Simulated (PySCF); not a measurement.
# BH2I (SMILES [H]B([H])I): FCI/STO-6G

Aim: the vertical singlet–triplet gap of BH2I at FCI/STO-6G, from 2 runs. Input form: a Python script.

The calculation is run with PySCF 2.14.0.

2 further runs of the same task are left out: 2 set aside as unsound or not needed.

## (1) The structure to begin with

BH2I has 4 atoms, charge 0, and is taken as a singlet. SMILES: `[H]B([H])I`. The shape is that of a GFN2-xTB optimisation.

Bond lengths: B1–I4 2.077 Å, B1–H2 1.166 Å, B1–H3 1.166 Å. Angles: H2–B1–I4 119.3°, H3–B1–I4 119.3°, H2–B1–H3 121.4°.

## (2) A single-point energy at FCI/STO-6G

File run.py:

```python
# BH2I
from pyscf import gto, mcscf
from pyscf import fci

mol = gto.M(
    atom='B 0.120270 0.200400 0.009210; H 1.285620 0.164580 0.040540; H -0.456840 1.213900 0.007680; I -0.949040 -1.578880 -0.057440',
    basis='sto-6g',
    charge=0,
    max_memory=1860,
    verbose=4,
)

calc0 = mol.RHF()
calc0.conv_tol = 1e-10
calc0.kernel()
if not calc0.converged:
    calc0 = calc0.newton().run(calc0.mo_coeff, calc0.mo_occ)

cas = mcscf.CASCI(calc0, calc0.mo_coeff.shape[-1] - 19, (mol.nelec[0] - 19, mol.nelec[1] - 19))  # full CI above the frozen core
cas.fcisolver = fci.direct_spin0.FCI(mol)  # even spin states alone
cas.kernel()
print('<S^2> = %.4f' % cas.fcisolver.spin_square(cas.ci, cas.ncas, cas.nelecas)[0])
e_final = cas.e_tot
print('E = %.10f Eh' % e_final)
```

Started as:

```console
$ OMP_NUM_THREADS=1 python run.py
```

What it wrote:

```text
PySCF version 2.14.0

[INPUT] num. atoms = 4
[INPUT] num. electrons = 60
[INPUT] charge = 0
[INPUT] spin (= nelec alpha-beta = 2S) = 0
[INPUT] symmetry False subgroup None
[INPUT] Mole.unit = angstrom
[INPUT] Symbol           X                Y                Z      unit          X                Y                Z       unit  Magmom
[INPUT]  1 B      0.120270000000   0.200400000000   0.009210000000 AA    0.227277361001   0.378701115363   0.017404377607 Bohr   0.0
[INPUT]  2 H      1.285620000000   0.164580000000   0.040540000000 AA    2.429469700263   0.311011125581   0.076609497090 Bohr   0.0
[INPUT]  3 H     -0.456840000000   1.213900000000   0.007680000000 AA   -0.863302482746   2.293938542610   0.014513096637 Bohr   0.0
[INPUT]  4 I     -0.949040000000  -1.578880000000  -0.057440000000 AA   -1.793425681257  -2.983650783553  -0.108545868595 Bohr   0.0

nuclear repulsion = 92.0925054260723
number of shells = 16
number of NR pGTOs = 204
number of NR cGTOs = 34
basis = sto-6g
ecp = {}

******** <class 'pyscf.scf.hf.RHF'> ********
method = RHF
initial guess = minao
damping factor = 0
level_shift factor = 0
DIIS = <class 'pyscf.scf.diis.CDIIS'>
diis_start_cycle = 1
diis_space = 8
diis_damp = 0
SCF conv_tol = 1e-10
SCF conv_tol_grad = None
SCF max_cycles = 50
direct_scf = True
direct_scf_tol = 1e-13
Set gradient conv threshold to 1e-05
Initial guess from minao.
init E= -6892.30245297568
  HOMO = -0.477903890505576  LUMO = -0.0473664027059972  gap/eV = 11.71552
cycle= 1 E= -6911.34194175112  delta_E=  -19  |g|= 0.345  |ddm|=  2.1
  HOMO = -0.246864368893301  LUMO = 0.110806726528316  gap/eV = 9.73273
cycle= 2 E= -6911.41502912125  delta_E= -0.0731  |g|= 0.0924  |ddm|= 0.975
  HOMO = -0.285586332756959  LUMO = 0.205658463547533  gap/eV = 13.36745
cycle= 3 E= -6911.4189617402  delta_E= -0.00393  |g|= 0.0232  |ddm|= 0.176
  HOMO = -0.290876606135695  LUMO = 0.202019260043132  gap/eV = 13.41238
cycle= 4 E= -6911.41937681516  delta_E= -0.000415  |g|= 0.00397  |ddm|= 0.0687
  HOMO = -0.289910378308292  LUMO = 0.202067373187412  gap/eV = 13.38740
cycle= 5 E= -6911.41939929277  delta_E= -2.25e-05  |g|= 0.00134  |ddm|= 0.0157
  HOMO = -0.289748248578757  LUMO = 0.202314818019279  gap/eV = 13.38972
cycle= 6 E= -6911.41940182221  delta_E= -2.53e-06  |g|= 0.000133  |ddm|= 0.00688
  HOMO = -0.289761026995862  LUMO = 0.20229505372398  gap/eV = 13.38953
cycle= 7 E= -6911.41940184092  delta_E= -1.87e-08  |g|= 8.67e-06  |ddm|= 0.000612
  HOMO = -0.28976461531506  LUMO = 0.202298810611985  gap/eV = 13.38973
cycle= 8 E= -6911.41940184099  delta_E= -6.91e-11  |g|= 7.46e-07  |ddm|= 3.62e-05
  HOMO = -0.289764472709357  LUMO = 0.202298713625874  gap/eV = 13.38972
Extra cycle  E= -6911.419401841  delta_E= -3.64e-12  |g|= 2.46e-07  |ddm|= 1.7e-06
converged SCF energy = -6911.419401841

******** <class 'pyscf.mcscf.casci.CASCI'> ********
CAS (11e+11e, 15o), ncore = 19, nvir = 0
natorb = False
canonicalization = True
sorting_mo_energy = False
******** <class 'pyscf.fci.direct_spin0.FCISolver'> ********
max. cycles = 100
conv_tol = 1e-10
davidson only = False
linear dependence = 1e-14
level shift = 0.001
max iter space = 12
nroots = 1
pspace_size = 400
spin = None
Density matrix diagonal elements [1.99996643 1.99999363 1.9999952  1.99999968 1.99999938 1.98645415
 1.98634753 1.97957045 1.97770237 1.97542418 1.99753562 0.02971972
 0.0287355  0.01965901 0.01889714]
CASCI converged
CASCI E = -6911.48124918131  E(CI) = -137.051113256003  S^2 = 0.0000000
<S^2> = 0.0000
E = -6911.4812491813 Eh
```

Run time: 41 s. Hardware: 1 thread of Arm Neoverse V1, shared host; peak memory 0.53 GiB.

## (3) The triplet at the same level

File input.py:

```python
from pyscf import gto, mcscf

system = gto.M(
    atom='''
B      0.227277     0.378701     0.017404
H      2.429470     0.311011     0.076609
H     -0.863302     2.293939     0.014513
I     -1.793426    -2.983651    -0.108546
''',
    verbose=3,
    max_memory=1860,
    spin=2,
    unit='bohr',
    basis='sto-6g',
)

calc0 = system.ROHF()
calc0.conv_tol = 1e-10
calc0.kernel()
if not calc0.converged:
    calc0 = calc0.newton().run(calc0.mo_coeff, calc0.mo_occ)

cas = mcscf.CASCI(calc0, calc0.mo_coeff.shape[-1] - 19, (system.nelec[0] - 19, system.nelec[1] - 19))  # full CI above the frozen core
cas.fix_spin_(ss=2.0)
cas.kernel()
etot = cas.e_tot
print('E(%s) = %.9f' % ('FCI', etot))
```

Started as:

```console
$ OMP_NUM_THREADS=1 python input.py
```

What it wrote:

```text
converged SCF energy = -6911.24267679378
CASCI E = -6911.29768386626  E(CI) = -136.864019263233  S^2 = 2.0000000
E(FCI) = -6911.297683866
```

Wall time 54 s (1 thread of Arm Neoverse V1, shared host); peak memory 0.4 GiB.

## (4) Results

Level: FCI/STO-6G, 19 core orbitals frozen.

| quantity | value |
| --- | --- |
| singlet: total energy | -6911.48125 Eh |
| singlet: dipole moment (Hartree–Fock density) | 1.24 D |
| singlet: HOMO energy (Hartree–Fock orbitals) | -7.88 eV |
| singlet: LUMO energy (Hartree–Fock orbitals) | 5.50 eV |
| singlet: HOMO–LUMO gap (Hartree–Fock orbitals) | 13.39 eV |
| singlet: correlation energy (19 core orbitals frozen) | -61.8 mEh |
| triplet: total energy | -6911.29768 Eh |
| triplet: dipole moment (Hartree–Fock density) | 4.15 D |
| triplet: correlation energy (19 core orbitals frozen) | -55.0 mEh |
| vertical energy of the triplet above the singlet | 4.995 eV |

**Reading.** At this shape the triplet lies 5.00 eV (482 kJ/mol) above the singlet. In a minimal basis such a difference can be off by several eV, whatever the method. Mulliken charges (singlet) of the mean-field density run from -0.05 on H2 to +0.13 on B1; they depend strongly on the basis. Relativity is left out (singlet) although the molecule holds a heavy atom. Relativity is left out (triplet) although the molecule holds a heavy atom.
